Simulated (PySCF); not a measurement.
**H₉NOSi₃: core binding energies at several levels of theory**

Aim: compute the core binding energies of H₉NOSi₃ (`N[Si@@H]([SiH3])[SiH2]O`) at several levels, and see how far they spread and what each costs.

The runs use PySCF 2.14.0, with density-fitted response routines of our own; the level of theory stands in each step. All values are computed, except where a source is named. Atoms are numbered from 0 throughout.

## 1. The molecule as given

14 atoms, charge 0, multiplicity 1; geometry from: PBE0-D3(BJ)/def2-SVP.

Bonds of the start (Å): N0–Si1 1.75, Si1–Si2 2.36, Si1–Si3 2.34, Si3–O4 1.68, N0–H5 1.02, N0–H6 1.02, Si1–H7 1.50, Si2–H8 1.50, Si2–H9 1.50, Si2–H10 1.50, Si3–H11 1.50, Si3–H12 1.50, O4–H13 0.96.

## 2. Core-electron binding energies: SCAN, X2C

The job: settings as JSON, then the geometry in Å.

```
{"job": {"kind": "xps"}, "charge": 0, "multiplicity": 1}
N     -1.336577    -1.857327     0.116144
Si    -0.461928    -0.534649    -0.614114
Si    -1.241437     1.644653    -0.152202
Si     1.732585    -0.590126     0.203146
O      2.200674     1.018910     0.205467
H     -1.323329    -1.926957     1.128767
H     -2.270217    -2.058373    -0.228725
H     -0.500029    -0.736379    -2.097755
H     -2.705946     1.758902    -0.458268
H     -1.063600     1.958885     1.301150
H     -0.514122     2.671043    -0.961166
H      2.669836    -1.432734    -0.608963
H      1.738698    -1.160592     1.594055
H      3.066837     1.230088     0.565479
```

With the program's defaults for keys left out, this is: delta-SCF UKS SCAN, pcX-2 on the ionised atom, pcseg-1 elsewhere, spin-free X2C.

On the command line:

```bash
$ OMP_NUM_THREADS=1 python probes_run.py task.json out
```

The driver reads the jobs from task.json and runs them one after another.

Log:

```text
ground state, core basis on atom 0 (N), 158 functions
  cycle   1  E = -1005.43064501  |g| = 8.04e-01
  cycle   2  E = -1005.05519294  |g| = 1.56e+00
  cycle   3  E = -1005.55643562  |g| = 1.02e-01
  cycle   4  E = -1005.55825702  |g| = 6.46e-02
  cycle   5  E = -1005.55903467  |g| = 1.87e-02
  cycle   6  E = -1005.55911727  |g| = 3.42e-03
  cycle   7  E = -1005.55912215  |g| = 9.60e-04
  cycle   8  E = -1005.55912165  |g| = 1.63e-04
  E(ground) = -1005.65848963 Eh
hole in N 1s of atom 0
  cycle   1  E = -989.98426547  |g| = 1.86e+00
  cycle   2  E = -988.21082849  |g| = 2.43e+00
  cycle   3  E = -990.43395751  |g| = 7.37e-01
  cycle   4  E = -990.60075802  |g| = 4.89e-01
  cycle   5  E = -990.68583765  |g| = 1.22e-01
  cycle   6  E = -990.69271865  |g| = 2.63e-02
  cycle   7  E = -990.69317109  |g| = 5.53e-03
  cycle   8  E = -990.69319590  |g| = 1.81e-03
  cycle   9  E = -990.69319885  |g| = 9.23e-04
  cycle  10  E = -990.69319858  |g| = 2.87e-04
  E(ion) = -990.79113499 Eh   <S^2> = 0.7649   hole on atom = 1.000   binding energy = 404.561 eV
ground state, core basis on atom 1 (Si), 169 functions
  cycle   1  E = -1005.64028641  |g| = 2.87e-01
  cycle   2  E = -1005.64027582  |g| = 3.97e-02
  cycle   3  E = -1005.64003571  |g| = 4.45e-02
  cycle   4  E = -1005.64044678  |g| = 1.25e-02
  cycle   5  E = -1005.64047877  |g| = 1.55e-03
  cycle   6  E = -1005.64047757  |g| = 3.05e-04
  E(ground) = -1005.69992653 Eh
hole in Si 1s of atom 1
  cycle   1  E = -936.71499983  |g| = 4.35e+00
  cycle   2  E = -936.60798654  |g| = 2.23e+00
  cycle   3  E = -937.25212678  |g| = 8.68e-01
  cycle   4  E = -937.73503849  |g| = 3.07e-01
  cycle   5  E = -937.78208973  |g| = 1.37e-01
  cycle   6  E = -937.79024077  |g| = 4.56e-02
  cycle   7  E = -937.79121125  |g| = 7.30e-03
  cycle   8  E = -937.79122733  |g| = 5.57e-03
  cycle   9  E = -937.79123986  |g| = 1.68e-03
  cycle  10  E = -937.79124171  |g| = 3.20e-04
  E(ion) = -937.85819378 Eh   <S^2> = 0.7524   hole on atom = 1.000   binding energy = 1846.068 eV
hole in Si 2p of atom 1
  cycle   1  E = -1001.37489062  |g| = 1.24e+00
  cycle   2  E = -1001.07986462  |g| = 1.22e+00
  cycle   3  E = -1001.65606376  |g| = 2.87e-01
  cycle   4  E = -1001.70834645  |g| = 1.08e-01
  cycle   5  E = -1001.71186546  |g| = 6.92e-02
  cycle   6  E = -1001.71440594  |g| = 4.11e-03
  cycle   7  E = -1001.71440891  |g| = 3.68e-03
  cycle   8  E = -1001.71441469  |g| = 1.23e-03
  cycle   9  E = -1001.71441563  |g| = 3.71e-04
  E(ion) = -1001.78522841 Eh   <S^2> = 0.7518   hole on atom = 1.002   binding energy = 106.524 eV
  2p3/2 = 106.303 eV   2p1/2 = 106.926 eV
ground state, core basis on atom 2 (Si), 169 functions
  cycle   1  E = -1005.63535201  |g| = 2.87e-01
  cycle   2  E = -1005.63541874  |g| = 3.37e-02
  cycle   3  E = -1005.63534708  |g| = 3.07e-02
  cycle   4  E = -1005.63554556  |g| = 1.04e-02
  cycle   5  E = -1005.63556922  |g| = 1.72e-03
  cycle   6  E = -1005.63557019  |g| = 1.81e-04
  E(ground) = -1005.69516916 Eh
hole in Si 1s of atom 2
  cycle   1  E = -936.72756221  |g| = 4.35e+00
  cycle   2  E = -936.60033102  |g| = 2.21e+00
  cycle   3  E = -937.17987595  |g| = 9.69e-01
  cycle   4  E = -937.68276906  |g| = 4.73e-01
  cycle   5  E = -937.77895621  |g| = 2.05e-01
  cycle   6  E = -937.79983685  |g| = 3.35e-02
  cycle   7  E = -937.80041375  |g| = 1.59e-02
  cycle   8  E = -937.80050341  |g| = 7.57e-03
  cycle   9  E = -937.80052432  |g| = 1.68e-03
  cycle  10  E = -937.80052663  |g| = 3.09e-04
  E(ion) = -937.86773029 Eh   <S^2> = 0.7526   hole on atom = 1.000   binding energy = 1845.679 eV
hole in Si 2p of atom 2
  cycle   1  E = -1001.38598337  |g| = 1.23e+00
  cycle   2  E = -1001.10395395  |g| = 1.19e+00
  cycle   3  E = -1001.61985963  |g| = 4.17e-01
  cycle   4  E = -1001.70993062  |g| = 1.65e-01
  cycle   5  E = -1001.72055088  |g| = 5.61e-02
  cycle   6  E = -1001.72247962  |g| = 1.23e-02
  cycle   7  E = -1001.72252429  |g| = 7.54e-03
  cycle   8  E = -1001.72254657  |g| = 1.85e-03
  cycle   9  E = -1001.72254850  |g| = 3.09e-04
  E(ion) = -1001.79338156 Eh   <S^2> = 0.7529   hole on atom = 1.002   binding energy = 106.173 eV
  2p3/2 = 105.974 eV   2p1/2 = 106.597 eV
ground state, core basis on atom 3 (Si), 169 functions
  cycle   1  E = -1005.64291109  |g| = 2.89e-01
  cycle   2  E = -1005.64302178  |g| = 4.43e-02
  cycle   3  E = -1005.64302877  |g| = 3.45e-02
  cycle   4  E = -1005.64324104  |g| = 1.16e-02
  cycle   5  E = -1005.64327485  |g| = 1.54e-03
  cycle   6  E = -1005.64327407  |g| = 3.15e-04
  E(ground) = -1005.70351451 Eh
hole in Si 1s of atom 3
  cycle   1  E = -936.70650359  |g| = 4.35e+00
  cycle   2  E = -935.23635926  |g| = 2.52e+00
  cycle   3  E = -933.36200284  |g| = 2.19e+00
  cycle   4  E = -937.48251762  |g| = 8.04e-01
  cycle   5  E = -937.67476755  |g| = 4.87e-01
  cycle   6  E = -937.76701983  |g| = 8.54e-02
  cycle   7  E = -937.77022562  |g| = 3.70e-02
  cycle   8  E = -937.77082330  |g| = 1.33e-02
  cycle   9  E = -937.77092174  |g| = 3.17e-03
  cycle  10  E = -937.77092590  |g| = 8.61e-04
  cycle  11  E = -937.77092751  |g| = 1.86e-04
  E(ion) = -937.83832921 Eh   <S^2> = 0.7522   hole on atom = 1.000   binding energy = 1846.706 eV
hole in Si 2p of atom 3
  cycle   1  E = -1001.36685206  |g| = 1.23e+00
  cycle   2  E = -999.84596807  |g| = 1.63e+00
  cycle   3  E = -1001.34933749  |g| = 7.73e-01
  cycle   4  E = -1001.67498387  |g| = 1.59e-01
  cycle   5  E = -1001.68616184  |g| = 1.40e-01
  cycle   6  E = -1001.69497331  |g| = 4.98e-02
  cycle   7  E = -1001.69588202  |g| = 1.56e-02
  cycle   8  E = -1001.69599186  |g| = 3.67e-03
  cycle   9  E = -1001.69599857  |g| = 1.02e-03
  cycle  10  E = -1001.69599873  |g| = 3.21e-04
  E(ion) = -1001.76689831 Eh   <S^2> = 0.7515   hole on atom = 1.002   binding energy = 107.121 eV
  2p3/2 = 106.878 eV   2p1/2 = 107.502 eV
ground state, core basis on atom 4 (O), 158 functions
  cycle   1  E = -1005.57583241  |g| = 9.87e-02
  cycle   2  E = -1005.57525024  |g| = 6.94e-02
  cycle   3  E = -1005.57552818  |g| = 5.99e-02
  cycle   4  E = -1005.57614841  |g| = 5.49e-03
  cycle   5  E = -1005.57615547  |g| = 7.25e-04
  cycle   6  E = -1005.57615621  |g| = 2.41e-04
  E(ground) = -1005.67529597 Eh
hole in O 1s of atom 4
  cycle   1  E = -984.97007385  |g| = 2.22e+00
  cycle   2  E = -982.67518711  |g| = 2.60e+00
  cycle   3  E = -985.26250551  |g| = 1.00e+00
  cycle   4  E = -985.70931430  |g| = 4.14e-01
  cycle   5  E = -985.77732968  |g| = 1.48e-01
  cycle   6  E = -985.78704199  |g| = 3.98e-02
  cycle   7  E = -985.78822034  |g| = 7.53e-03
  cycle   8  E = -985.78825900  |g| = 1.51e-03
  cycle   9  E = -985.78826103  |g| = 7.09e-04
  cycle  10  E = -985.78826001  |g| = 2.19e-04
  E(ion) = -985.88804471 Eh   <S^2> = 0.7618   hole on atom = 1.000   binding energy = 538.439 eV
```

Wall time 55 s (1 thread of Arm Neoverse V1, shared host); peak memory 0.67 GiB.

The holes in one table. −ε is the ground-state orbital energy:

| hole | stands for | environment | ΔSCF (eV; 2p as the shell's mean) | −ε (eV) | ⟨S²⟩ |
| --- | --- | --- | --- | --- | --- |
| N1s on N0 | N0 | nitrogen bonded to Si, 2 H | 404.56 | 385.7 | 0.765 |
| Si1s on Si1 | Si1 | silicon bonded to N, 2 Si, H | 1846.07 | 1793.4 | 0.752 |
| Si2p on Si1 | Si1 | silicon bonded to N, 2 Si, H | 106.51 | 96.1 | 0.752 |
| Si1s on Si2 | Si2 | silicon bonded to Si, 3 H | 1845.68 | 1792.9 | 0.753 |
| Si2p on Si2 | Si2 | silicon bonded to Si, 3 H | 106.18 | 95.7 | 0.753 |
| Si1s on Si3 | Si3 | silicon bonded to O, Si, 2 H | 1846.71 | 1793.7 | 0.752 |
| Si2p on Si3 | Si3 | silicon bonded to O, Si, 2 H | 107.09 | 96.4 | 0.751 |
| O1s on O4 | O4 | oxygen bonded to Si, H | 538.44 | 516.7 | 0.762 |

With the spin-orbit splitting: Si1 2p3/2 106.30, 2p1/2 106.93 eV; Si2 2p3/2 105.97, 2p1/2 106.60 eV; Si3 2p3/2 106.88, 2p1/2 107.50 eV. The table gives each 2p level as the mean over the whole 2p shell (two parts 2p3/2, one part 2p1/2), which differs a little from the single hole in the log.

## 3. Core holes by ΔSCF: B3LYP, X2C

Same as in step 2 but for these lines:

```diff
@@ -1,2 +1,2 @@
-{"job": {"kind": "xps"}, "charge": 0, "multiplicity": 1}
+{"job": {"kind": "xps", "xc": "B3LYP"}, "charge": 0, "multiplicity": 1}
 N     -1.336577    -1.857327     0.116144
```

With the program's defaults for keys left out, this is: delta-SCF UKS B3LYP, pcX-2 on the ionised atom, pcseg-1 elsewhere, spin-free X2C.

Log:

```text
ground state, core basis on atom 0 (N), 158 functions
  cycle   1  E = -1005.56710629  |g| = 8.04e-01
  cycle   2  E = -1005.30191369  |g| = 1.40e+00
  cycle   3  E = -1005.69180950  |g| = 7.64e-02
  cycle   4  E = -1005.69263135  |g| = 5.23e-02
  cycle   5  E = -1005.69315053  |g| = 1.15e-02
  cycle   6  E = -1005.69318000  |g| = 1.20e-03
  cycle   7  E = -1005.69318404  |g| = 3.19e-04
  E(ground) = -1005.69207030 Eh
hole in N 1s of atom 0
  cycle   1  E = -990.12898155  |g| = 1.87e+00
  cycle   2  E = -989.65104332  |g| = 1.98e+00
  cycle   3  E = -990.79879262  |g| = 2.90e-01
  cycle   4  E = -990.82554205  |g| = 8.85e-02
  cycle   5  E = -990.82843160  |g| = 4.31e-02
  cycle   6  E = -990.82910125  |g| = 6.61e-03
  cycle   7  E = -990.82912882  |g| = 1.47e-03
  cycle   8  E = -990.82913232  |g| = 4.79e-04
  E(ion) = -990.82809273 Eh   <S^2> = 0.7585   hole on atom = 1.000   binding energy = 404.469 eV
ground state, core basis on atom 1 (Si), 169 functions
  cycle   1  E = -1005.74708997  |g| = 1.63e-01
  cycle   2  E = -1005.74717005  |g| = 3.36e-02
  cycle   3  E = -1005.74721688  |g| = 1.93e-02
  cycle   4  E = -1005.74727263  |g| = 3.15e-03
  cycle   5  E = -1005.74727701  |g| = 7.50e-04
  cycle   6  E = -1005.74727710  |g| = 7.76e-05
  E(ground) = -1005.74644407 Eh
hole in Si 1s of atom 1
  cycle   1  E = -936.85980342  |g| = 4.39e+00
  cycle   2  E = -937.05177839  |g| = 2.09e+00
  cycle   3  E = -937.66710106  |g| = 6.92e-01
  cycle   4  E = -937.91731429  |g| = 2.67e-01
  cycle   5  E = -937.95170187  |g| = 1.05e-01
  cycle   6  E = -937.95679714  |g| = 1.48e-02
  cycle   7  E = -937.95689908  |g| = 3.07e-03
  cycle   8  E = -937.95690188  |g| = 1.41e-03
  cycle   9  E = -937.95690322  |g| = 3.33e-04
  E(ion) = -937.95608174 Eh   <S^2> = 0.7518   hole on atom = 1.000   binding energy = 1844.670 eV
hole in Si 2p of atom 1
  cycle   1  E = -1001.48980721  |g| = 1.23e+00
  cycle   2  E = -1001.39191575  |g| = 1.09e+00
  cycle   3  E = -1001.80972688  |g| = 2.04e-01
  cycle   4  E = -1001.83224522  |g| = 9.31e-02
  cycle   5  E = -1001.83535159  |g| = 4.38e-02
  cycle   6  E = -1001.83634211  |g| = 1.97e-03
  cycle   7  E = -1001.83634278  |g| = 1.49e-03
  cycle   8  E = -1001.83634228  |g| = 5.14e-04
  cycle   9  E = -1001.83634254  |g| = 1.47e-04
  E(ion) = -1001.83550091 Eh   <S^2> = 0.7525   hole on atom = 1.002   binding energy = 106.422 eV
  2p3/2 = 106.225 eV   2p1/2 = 106.844 eV
ground state, core basis on atom 2 (Si), 169 functions
  cycle   1  E = -1005.74301923  |g| = 1.63e-01
  cycle   2  E = -1005.74309615  |g| = 3.21e-02
  cycle   3  E = -1005.74312062  |g| = 2.11e-02
  cycle   4  E = -1005.74319264  |g| = 7.47e-03
  cycle   5  E = -1005.74320736  |g| = 8.97e-04
  cycle   6  E = -1005.74320658  |g| = 1.08e-04
  E(ground) = -1005.74223702 Eh
hole in Si 1s of atom 2
  cycle   1  E = -936.87389569  |g| = 4.39e+00
  cycle   2  E = -937.14090091  |g| = 2.04e+00
  cycle   3  E = -937.70501775  |g| = 6.77e-01
  cycle   4  E = -937.89325308  |g| = 3.76e-01
  cycle   5  E = -937.95870668  |g| = 1.25e-01
  cycle   6  E = -937.96615581  |g| = 1.14e-02
  cycle   7  E = -937.96624535  |g| = 3.84e-03
  cycle   8  E = -937.96625262  |g| = 1.47e-03
  cycle   9  E = -937.96625374  |g| = 4.32e-04
  E(ion) = -937.96529791 Eh   <S^2> = 0.7519   hole on atom = 1.000   binding energy = 1844.304 eV
hole in Si 2p of atom 2
  cycle   1  E = -1001.50168308  |g| = 1.22e+00
  cycle   2  E = -1001.45795768  |g| = 1.03e+00
  cycle   3  E = -1001.80671794  |g| = 2.55e-01
  cycle   4  E = -1001.83521063  |g| = 1.32e-01
  cycle   5  E = -1001.84243136  |g| = 3.16e-02
  cycle   6  E = -1001.84302484  |g| = 4.04e-03
  cycle   7  E = -1001.84303251  |g| = 1.90e-03
  cycle   8  E = -1001.84303402  |g| = 7.72e-04
  cycle   9  E = -1001.84303426  |g| = 1.58e-04
  E(ion) = -1001.84207445 Eh   <S^2> = 0.7529   hole on atom = 1.002   binding energy = 106.129 eV
  2p3/2 = 105.927 eV   2p1/2 = 106.546 eV
ground state, core basis on atom 3 (Si), 169 functions
  cycle   1  E = -1005.75060453  |g| = 1.66e-01
  cycle   2  E = -1005.75074262  |g| = 3.97e-02
  cycle   3  E = -1005.75083727  |g| = 2.23e-02
  cycle   4  E = -1005.75091683  |g| = 6.56e-03
  cycle   5  E = -1005.75092702  |g| = 8.59e-04
  cycle   6  E = -1005.75092674  |g| = 9.18e-05
  E(ground) = -1005.75032816 Eh
hole in Si 1s of atom 3
  cycle   1  E = -936.85077926  |g| = 4.39e+00
  cycle   2  E = -935.76864051  |g| = 2.43e+00
  cycle   3  E = -935.75586919  |g| = 1.80e+00
  cycle   4  E = -937.83966015  |g| = 4.63e-01
  cycle   5  E = -937.84624579  |g| = 4.71e-01
  cycle   6  E = -937.93401902  |g| = 5.07e-02
  cycle   7  E = -937.93508476  |g| = 2.36e-02
  cycle   8  E = -937.93531400  |g| = 5.98e-03
  cycle   9  E = -937.93533530  |g| = 1.17e-03
  cycle  10  E = -937.93533598  |g| = 3.12e-04
  E(ion) = -937.93475374 Eh   <S^2> = 0.7518   hole on atom = 1.000   binding energy = 1845.356 eV
hole in Si 2p of atom 3
  cycle   1  E = -1001.48111793  |g| = 1.23e+00
  cycle   2  E = -1001.21222102  |g| = 1.18e+00
  cycle   3  E = -1001.75468354  |g| = 3.07e-01
  cycle   4  E = -1001.80909742  |g| = 1.21e-01
  cycle   5  E = -1001.81351335  |g| = 5.94e-02
  cycle   6  E = -1001.81521613  |g| = 7.43e-03
  cycle   7  E = -1001.81524462  |g| = 3.22e-03
  cycle   8  E = -1001.81524833  |g| = 1.59e-03
  cycle   9  E = -1001.81524893  |g| = 2.87e-04
  E(ion) = -1001.81465292 Eh   <S^2> = 0.7519   hole on atom = 1.002   binding energy = 107.095 eV
  2p3/2 = 106.859 eV   2p1/2 = 107.479 eV
ground state, core basis on atom 4 (O), 158 functions
  cycle   1  E = -1005.71014718  |g| = 6.87e-02
  cycle   2  E = -1005.70999620  |g| = 4.13e-02
  cycle   3  E = -1005.71009590  |g| = 3.55e-02
  cycle   4  E = -1005.71030611  |g| = 3.08e-03
  cycle   5  E = -1005.71030917  |g| = 3.16e-04
  E(ground) = -1005.70953850 Eh
hole in O 1s of atom 4
  cycle   1  E = -985.11968208  |g| = 2.23e+00
  cycle   2  E = -983.03251373  |g| = 2.56e+00
  cycle   3  E = -985.49940160  |g| = 9.20e-01
  cycle   4  E = -985.87085225  |g| = 3.70e-01
  cycle   5  E = -985.92390575  |g| = 1.21e-01
  cycle   6  E = -985.93013566  |g| = 2.82e-02
  cycle   7  E = -985.93070273  |g| = 5.32e-03
  cycle   8  E = -985.93071967  |g| = 8.40e-04
  cycle   9  E = -985.93072053  |g| = 3.54e-04
  E(ion) = -985.93009932 Eh   <S^2> = 0.7567   hole on atom = 1.000   binding energy = 538.226 eV
```

It took 74 s on 1 thread of Arm Neoverse V1, shared host; peak memory 0.76 GiB.

Binding energies by hole, beside the orbital energy of the ground state; the difference holds orbital relaxation and, for a density functional, its self-interaction error:

| hole | stands for | environment | ΔSCF (eV; 2p as the shell's mean) | −ε (eV) | ⟨S²⟩ |
| --- | --- | --- | --- | --- | --- |
| N1s on N0 | N0 | nitrogen bonded to Si, 2 H | 404.47 | 389.4 | 0.758 |
| Si1s on Si1 | Si1 | silicon bonded to N, 2 Si, H | 1844.67 | 1802.9 | 0.752 |
| Si2p on Si1 | Si1 | silicon bonded to N, 2 Si, H | 106.43 | 98.8 | 0.752 |
| Si1s on Si2 | Si2 | silicon bonded to Si, 3 H | 1844.30 | 1802.4 | 0.752 |
| Si2p on Si2 | Si2 | silicon bonded to Si, 3 H | 106.13 | 98.3 | 0.753 |
| Si1s on Si3 | Si3 | silicon bonded to O, Si, 2 H | 1845.36 | 1803.2 | 0.752 |
| Si2p on Si3 | Si3 | silicon bonded to O, Si, 2 H | 107.07 | 99.1 | 0.752 |
| O1s on O4 | O4 | oxygen bonded to Si, H | 538.23 | 520.9 | 0.757 |

With the spin-orbit splitting: Si1 2p3/2 106.23, 2p1/2 106.84 eV; Si2 2p3/2 105.93, 2p1/2 106.55 eV; Si3 2p3/2 106.86, 2p1/2 107.48 eV. The table gives each 2p level as the mean over the whole 2p shell (two parts 2p3/2, one part 2p1/2), which differs a little from the single hole in the log.

(Part 1 of 4 ends here.)
